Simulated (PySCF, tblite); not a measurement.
# C₅H₁₃BSSi: geometry, infrared bands and NMR shifts

Aim: predict the infrared bands and NMR shifts of C₅H₁₃BSSi (`[SiH3]SB1CCCCC1`).

The runs use tblite 0.8.0 and PySCF 2.14.0, with density-fitted response routines of our own; the level of theory stands in each step. All values are computed, except where a source is named. Atoms are numbered from 0 throughout.

## Step 1: Starting geometry

21 atoms, charge 0, multiplicity 1; geometry from: force field or distance geometry start.

Bonds of the start (Å): Si0–S1 2.16, S1–B2 1.88, B2–C3 1.57, C3–C4 1.49, C4–C5 1.48, C5–C6 1.48, C6–C7 1.48, C7–B2 1.57, Si0–H8 1.46, Si0–H9 1.47, Si0–H10 1.47, C3–H11 1.12, C3–H12 1.14, C4–H13 1.12, C4–H14 1.11, C5–H15 1.11, C5–H16 1.12, C6–H17 1.11, C6–H18 1.13, C7–H19 1.12, C7–H20 1.11.

## Step 2: Geometry optimisation with GFN2-xTB

What the job is given:

```
{"job": {"kind": "relax", "xc": "GFN2-xTB", "basis": "xTB"}, "charge": 0, "multiplicity": 1}
Si     3.684400    -0.041700     0.195000
S      2.109600    -1.398000     0.764700
B      0.448600    -0.786300     0.144800
C     -0.894800    -1.548100     0.414100
C     -2.126200    -0.717300     0.428700
C     -2.141800     0.458700    -0.474700
C     -0.935200     1.307800    -0.553800
C      0.385700     0.741300    -0.208300
H      3.174900     1.119800    -0.532600
H      4.389800     0.393300     1.405600
H      4.603700    -0.761500    -0.696300
H     -0.994900    -2.362400    -0.343900
H     -0.841200    -2.006700     1.455600
H     -2.970600    -1.378000     0.110100
H     -2.385800    -0.374700     1.449400
H     -2.441800     0.127000    -1.485300
H     -2.980000     1.120000    -0.132000
H     -0.870000     1.700500    -1.593900
H     -1.093500     2.219400     0.087100
H      1.072000     0.882300    -1.078400
H      0.798400     1.321400     0.643700
```

Command:

```sh
OMP_NUM_THREADS=1 python probes_run.py task.json out
```

This one command runs all jobs of the session in turn.

Standard output:

```text
step      E/eV     max force
  0    -641.17696    2.969
  1    -641.49201    1.129
  2    -641.54933    0.751
  3    -641.61702    0.581
  4    -641.64917    0.595
  5    -641.68067    0.365
  6    -641.69490    0.310
  7    -641.71234    0.348
  8    -641.72949    0.471
  9    -641.75166    0.435
 10    -641.77420    0.419
 11    -641.79403    0.424
 12    -641.81543    0.474
 13    -641.84883    0.648
 14    -641.88478    0.473
 15    -641.90915    0.366
 16    -641.92450    0.316
 17    -641.93674    0.311
 18    -641.95123    0.274
 19    -641.96776    0.282
 20    -641.98142    0.269
 21    -641.99312    0.208
 22    -642.00484    0.241
 23    -642.01374    0.236
 24    -642.02054    0.175
 25    -642.02599    0.190
 26    -642.03119    0.184
 27    -642.03737    0.159
 28    -642.04348    0.150
 29    -642.04752    0.136
 30    -642.05030    0.120
 31    -642.05260    0.113
 32    -642.05491    0.107
 33    -642.05739    0.100
 34    -642.05978    0.113
 35    -642.06192    0.097
 36    -642.06391    0.094
 37    -642.06575    0.090
 38    -642.06751    0.099
 39    -642.06956    0.096
 40    -642.07251    0.111
 41    -642.07648    0.124
 42    -642.08042    0.128
 43    -642.08323    0.118
 44    -642.08540    0.095
 45    -642.08760    0.105
 46    -642.09067    0.145
 47    -642.09430    0.130
 48    -642.09784    0.129
 49    -642.10137    0.136
 50    -642.10608    0.178
 51    -642.11123    0.211
 52    -642.11565    0.150
 53    -642.11813    0.111
 54    -642.11999    0.085
 55    -642.12108    0.083
 56    -642.12216    0.066
 57    -642.12271    0.061
 58    -642.12332    0.043
 59    -642.12379    0.049
 60    -642.12428    0.051
 61    -642.12475    0.060
 62    -642.12523    0.054
 63    -642.12566    0.053
 64    -642.12606    0.040
 65    -642.12651    0.055
 66    -642.12712    0.074
 67    -642.12788    0.082
 68    -642.12860    0.064
 69    -642.12913    0.047
 70    -642.12956    0.061
 71    -642.13010    0.091
 72    -642.13086    0.104
 73    -642.13190    0.091
 74    -642.13319    0.082
 75    -642.13473    0.088
 76    -642.13665    0.119
 77    -642.13879    0.141
 78    -642.14091    0.126
 79    -642.14250    0.097
 80    -642.14434    0.145
 81    -642.14619    0.152
 82    -642.14862    0.103
 83    -642.15097    0.093
 84    -642.15283    0.072
 85    -642.15397    0.086
 86    -642.15452    0.062
 87    -642.15537    0.072
 88    -642.15614    0.081
 89    -642.15744    0.069
 90    -642.15841    0.060
 91    -642.15980    0.065
 92    -642.16105    0.059
 93    -642.16192    0.074
 94    -642.16244    0.103
 95    -642.16340    0.069
 96    -642.16424    0.066
 97    -642.16516    0.072
 98    -642.16615    0.071
 99    -642.16777    0.076
100    -642.16978    0.103
101    -642.17160    0.119
102    -642.17197    0.170
103    -642.17404    0.096
104    -642.17544    0.079
105    -642.17980    0.085
106    -642.18187    0.075
107    -642.18349    0.089
108    -642.18470    0.057
109    -642.18549    0.067
110    -642.18620    0.060
111    -642.18682    0.062
112    -642.18717    0.037
113    -642.18747    0.035
114    -642.18784    0.038
115    -642.18831    0.050
116    -642.18879    0.058
117    -642.18926    0.044
118    -642.18972    0.043
119    -642.19020    0.055
120    -642.19065    0.048
121    -642.19099    0.033
122    -642.19121    0.033
123    -642.19139    0.023
124    -642.19156    0.022
125    -642.19172    0.026
126    -642.19185    0.026
127    -642.19194    0.028
128    -642.19203    0.020
129    -642.19214    0.026
130    -642.19227    0.041
131    -642.19241    0.035
132    -642.19251    0.024
133    -642.19258    0.015
134    -642.19265    0.017
135    -642.19274    0.025
136    -642.19284    0.023
137    -642.19293    0.015
138    -642.19299    0.015
139    -642.19304    0.016
140    -642.19308    0.017
141    -642.19311    0.012
142    -642.19315    0.014
143    -642.19318    0.014
144    -642.19320    0.014
145    -642.19324    0.011
146    -642.19327    0.011
147    -642.19329    0.013
148    -642.19332    0.015
149    -642.19336    0.015
150    -642.19340    0.012
151    -642.19343    0.010
```

Relaxation path: (not every step is listed)

| step | energy from step 0 (eV) | largest force (eV/Å) |
| --- | --- | --- |
| 0 | 0.0000 | 2.9686 |
| 1 | -0.3151 | 1.1286 |
| 2 | -0.3724 | 0.7512 |
| 3 | -0.4401 | 0.5815 |
| 4 | -0.4722 | 0.5949 |
| 5 | -0.5037 | 0.3651 |
| 6 | -0.5179 | 0.3104 |
| 7 | -0.5354 | 0.3485 |
| 8 | -0.5525 | 0.4710 |
| 21 | -0.8162 | 0.2083 |
| 34 | -0.8828 | 0.1129 |
| 47 | -0.9173 | 0.1298 |
| 60 | -0.9473 | 0.0508 |
| 73 | -0.9549 | 0.0914 |
| 86 | -0.9776 | 0.0621 |
| 99 | -0.9908 | 0.0756 |
| 112 | -1.0102 | 0.0370 |
| 125 | -1.0148 | 0.0263 |
| 138 | -1.0160 | 0.0145 |
| 146 | -1.0163 | 0.0110 |
| 147 | -1.0163 | 0.0127 |
| 148 | -1.0164 | 0.0150 |
| 149 | -1.0164 | 0.0150 |
| 150 | -1.0164 | 0.0121 |
| 151 | -1.0165 | 0.0101 |

Distances of close pairs at the start and the end, largest changes first:

| bond | before (Å) | after (Å) | change (Å) |
| --- | --- | --- | --- |
| S1–B2 | 1.875 | 1.786 | -0.090 |
| C6–C7 | 1.478 | 1.534 | +0.056 |
| C5–C6 | 1.478 | 1.526 | +0.048 |
| C3–C4 | 1.486 | 1.534 | +0.048 |
| C3–H12 | 1.139 | 1.092 | -0.047 |
| C4–C5 | 1.483 | 1.526 | +0.043 |
| C6–H18 | 1.126 | 1.093 | -0.033 |
| C5–H16 | 1.121 | 1.092 | -0.029 |

The end geometry stands in the next job.

## Step 3: Infrared spectrum with GFN2-xTB

What the job is given:

```
{"job": {"kind": "ir", "xc": "GFN2-xTB", "basis": "xTB"}, "charge": 0, "multiplicity": 1}
Si     3.618082    -0.095165     0.181780
S      2.026744    -1.467488     0.658462
B      0.481086    -0.681429     0.231142
C     -0.846609    -1.533306     0.354926
C     -2.121931    -0.688754     0.467232
C     -2.107278     0.472895    -0.522160
C     -0.970600     1.439778    -0.203681
C      0.401882     0.776704    -0.380242
H      3.499634     0.298765    -1.217417
H      3.530656     1.063182     1.064686
H      4.798726    -0.901992     0.438418
H     -0.918756    -2.143365    -0.553627
H     -0.809609    -2.249072     1.179376
H     -3.000370    -1.314755     0.292261
H     -2.199878    -0.287436     1.480679
H     -1.987114     0.088644    -1.537661
H     -3.059570     1.005906    -0.475660
H     -1.043611     2.322135    -0.844400
H     -1.076436     1.774137     0.831186
H      0.603188     0.688672    -1.455056
H      1.172845     1.448887     0.009284
```

Standard output:

```text
mode    cm-1     km/mol
  1      47.5      0.10
  2      65.5      3.76
  3     117.9      2.28
  4     150.7      0.08
  5     170.9      0.51
  6     234.3      0.17
  7     274.4      1.50
  8     334.5      0.69
  9     352.0      2.04
 10     406.6      0.37
 11     488.8     19.92
 12     519.0     43.98
 13     531.3     54.40
 14     569.2     38.63
 15     652.7     28.89
 16     677.7      0.46
 17     760.8    204.70
 18     765.1    484.45
 19     776.0    154.67
 20     820.4     38.33
 21     879.0     20.24
 22     888.9      2.44
 23     913.7     39.72
 24     961.2     17.90
 25     981.9    115.07
 26    1018.7     20.86
 27    1054.5      1.55
 28    1090.3      9.40
 29    1108.8     55.00
 30    1142.9      8.81
 31    1174.6     12.14
 32    1208.5      3.94
 33    1239.0     16.56
 34    1242.1      1.21
 35    1301.5     12.48
 36    1312.2     25.53
 37    1340.0      2.84
 38    1355.1      2.13
 39    1357.2      1.62
 40    1464.7      2.72
 41    1467.5      6.60
 42    1489.0      0.63
 43    1495.0      0.66
 44    1507.9      0.14
 45    2294.7    290.19
 46    2305.9    154.85
 47    2360.8    186.76
 48    2911.7     19.14
 49    2919.0     22.57
 50    2945.9     53.70
 51    2955.3     53.63
 52    2956.7     40.22
 53    2962.8     10.28
 54    2972.1     30.43
 55    2978.1     96.87
 56    2981.0     63.16
 57    2981.9    125.38
```

Hardware: 1 thread of Intel Xeon at 2.50GHz, shared host.

Which atoms move in the most intense modes:

| cm⁻¹ | km/mol | atoms |
| --- | --- | --- |
| 761 | 204.7 | H10 52 %, H8 32 %, H9 11 % |
| 765 | 484.4 | H9 35 %, H10 32 %, H8 27 % |
| 776 | 154.7 | H9 49 %, H8 37 %, H10 10 % |
| 982 | 115.1 | B2 42 % |
| 2295 | 290.2 | H9 78 %, H8 18 % |
| 2306 | 154.8 | H8 79 %, H9 18 % |
| 2361 | 186.8 | H10 97 % |
| 2982 | 125.4 | H15 49 %, H14 13 %, H16 12 %, H12 12 % |

## Step 4: Nuclear shieldings: PBE0/pcSseg-1

Same as in step 3 but for these lines:

```diff
@@ -1,2 +1,2 @@
-{"job": {"kind": "ir", "xc": "GFN2-xTB", "basis": "xTB"}, "charge": 0, "multiplicity": 1}
+{"job": {"kind": "nmr", "xc": "PBE0", "basis": "pcSseg-1"}, "charge": 0, "multiplicity": 1}
 Si     3.618082    -0.095165     0.181780
```

With the program's defaults for keys left out, this is: GIAO PBE0/pcSseg-1 NMR shielding, non-relativistic, gas phase.

Standard output:

```text
coarse grid: 17824 points
cycle   1  E = -910.2477782918  dE =  7.389e-01  |g| = 4.659e-01  |ddm| = 4.038e+00
cycle   2  E = -910.2257742054  dE =  2.200e-02  |g| = 5.590e-01  |ddm| = 1.084e+00
cycle   3  E = -910.3091923161  dE = -8.342e-02  |g| = 5.838e-02  |ddm| = 6.370e-01
cycle   4  E = -910.3098993766  dE = -7.071e-04  |g| = 2.859e-02  |ddm| = 1.005e-01
cycle   5  E = -910.3101188276  dE = -2.195e-04  |g| = 5.250e-03  |ddm| = 3.818e-02
cycle   6  E = -910.3101255335  dE = -6.706e-06  |g| = 1.377e-03  |ddm| = 7.629e-03
final grid: 160760 points
cycle   7  E = -910.3571217579  dE = -4.874e-05  |g| = 9.359e-03  |ddm| = 3.772e-02
cycle   8  E = -910.3571046053  dE =  1.715e-05  |g| = 1.233e-02  |ddm| = 2.029e-02
cycle   9  E = -910.3571439297  dE = -3.932e-05  |g| = 7.606e-04  |ddm| = 1.250e-02
cycle  10  E = -910.3571440724  dE = -1.427e-07  |g| = 2.732e-04  |ddm| = 1.215e-03
cycle  11  E = -910.3571440944  dE = -2.193e-08  |g| = 4.331e-05  |ddm| = 3.557e-04
cycle  12  E = -910.3571440948  dE = -4.516e-10  |g| = 1.100e-05  |ddm| = 5.224e-05
converged SCF energy = -910.3571440948

GIAO shielding tensors (ppm)
atom      isotropic    diamagn.    paramagn.     s11        s22        s33       span
  0 Si     413.950     879.587    -465.637    387.634    404.750    449.465     61.831
  1 S      586.697    1060.323    -473.626    328.589    695.773    735.728    407.139
  2 B       23.418     189.974    -166.556    -30.358    -16.199    116.812    147.170
  3 C      158.031     250.286     -92.254    142.364    157.628    174.102     31.739
  4 C      157.895     246.498     -88.604    148.706    155.525    169.452     20.746
  5 C      155.937     247.964     -92.027    151.959    155.986    159.866      7.907
  6 C      157.841     246.136     -88.294    148.595    154.601    170.328     21.733
  7 C      158.589     254.411     -95.822    143.848    157.249    174.669     30.821
  8 H       27.119      29.412      -2.293     23.203     26.035     32.120      8.917
  9 H       26.982      29.460      -2.478     23.264     25.454     32.227      8.962
 10 H       27.258      28.293      -1.035     23.399     25.078     33.298      9.899
 11 H       30.520      30.659      -0.139     25.834     30.152     35.575      9.741
 12 H       29.853      30.637      -0.784     24.617     30.354     34.589      9.972
 13 H       29.682      29.158       0.524     24.191     28.162     36.692     12.500
 14 H       30.378      30.637      -0.260     26.528     28.796     35.809      9.282
 15 H       30.502      31.285      -0.783     27.089     28.821     35.597      8.508
 16 H       29.851      29.359       0.492     24.753     27.967     36.833     12.080
 17 H       29.679      30.430      -0.751     24.089     28.606     36.342     12.253
 18 H       30.365      31.406      -1.041     26.237     29.181     35.678      9.441
 19 H       30.619      33.058      -2.439     25.638     30.844     35.374      9.736
 20 H       30.083      34.222      -4.139     24.074     30.411     35.764     11.689
```

Wall time 2.1 min (1 thread of Intel Xeon at 2.50GHz, shared host); peak memory 0.97 GiB.

Shifts follow as δ = σ(reference) − σ, with reference shieldings (ppm) from runs at the same level and on the same kind of geometry: ¹H TMS 31.72, ¹³C TMS 186.9, ²⁹Si TMS 349.2, ¹¹B BF3·OEt2 100.1, ³³S CS2 504. The references are single molecules in the gas phase. Atoms listed in one row are averaged.

| atoms | environment | σ (ppm) | δ (ppm) | δ scaled to CDCl3 |
| --- | --- | --- | --- | --- |
| C5 | sp3 CH2 in a ring | 155.9 | 31.0 | 28.3 |
| C4, C6 | sp3 CH2 in a ring | 157.9 | 29.1 | 26.4 |
| C3, C7 | sp3 CH2 bonded to B | 158.3 | 28.6 | 26.0 |
| H8, H9, H10 | hydrogen on a silicon bonded to S | 27.12 | 4.60 | – |
| H13, H14, H17, H18 | hydrogen on an sp3 CH2 in a ring | 30.03 | 1.69 | 1.70 |
| H15, H16 | hydrogen on an sp3 CH2 in a ring | 30.18 | 1.54 | 1.56 |
| H11, H12, H19, H20 | hydrogen on an sp3 CH2 bonded to B | 30.27 | 1.45 | 1.47 |
| Si0 | silicon bonded to S, 3 H | 413.9 | -64.8 | – |
| S1 | sulfur bonded to B, Si | 587 | -83 | – |
| B2 | boron bonded to 2 C, S, in a 6-membered ring | 23.4 | 76.6 | – |

The scaled column applies a straight-line fit of computed shieldings to shifts measured in CDCl3, with any fitted terms for Cl, Br or S neighbours (root-mean-square error 0.16 ppm for H, 1.9 ppm for C).

Charges from the same density, by scheme (e):

```
 atoms  Mulliken    IAO  Hirshfeld  ESP fit
   Si0      0.44   0.54       0.31     0.40
    S1     -0.43  -0.16      -0.12    -0.40
    B2      0.49   0.12       0.15     0.28
C3, C7     -0.47  -0.40      -0.15    -0.10
C4, C6     -0.21  -0.24      -0.07    -0.08
    C5     -0.23  -0.26      -0.07     0.00
```

Mayer bond orders: Si0–S1 0.92, S1–B2 1.21, B2–C3 1.00, C3–C4 1.05, C4–C5 1.03, C5–C6 1.04, C6–C7 1.05, C7–B2 0.98.

Ring of atoms B2, C3, C4, C5, C6, C7: NICS(0) 1.0, NICS(1) -1.4, NICS(1)zz 3.4 ppm (means of both faces).

## Step 5: Results

| quantity | value |
| --- | --- |
| strongest single infrared mode (GFN2-xTB) | 765 cm⁻¹, 484 km/mol |
| zero-point energy (GFN2-xTB) | 106.1 kcal/mol |
| ¹³C shifts against TMS (PBE0/pcSseg-1, means over atoms taken as alike) | 31.0, 29.1, 28.6 ppm |
| ¹H shifts against TMS (PBE0/pcSseg-1, means over atoms taken as alike) | 4.60, 1.69, 1.54, 1.45 ppm |
| ²⁹Si shifts against TMS (PBE0/pcSseg-1) | -64.8 ppm |
| ³³S shifts against CS2 (PBE0/pcSseg-1) | -83 ppm |
| ¹¹B shifts against BF3·OEt2 (PBE0/pcSseg-1) | 76.6 ppm |

In words: Relaxing lowered the energy by 1.016 eV in 151 steps; the close pair that moved most is S1–B2, from 1.875 to 1.786 Å. No mode is imaginary among the 57: a minimum at this level. The strongest single mode, at 765 cm⁻¹, is spread over several atoms, H9, H10, H8 among them. GFN2-xTB is a fitted tight-binding method: band positions and strengths are rough. Its intensities can rank the bands wrongly. At PBE0/pcSseg-1: The largest span, 407 ppm, is at S1, where the paramagnetic term is -474 ppm.
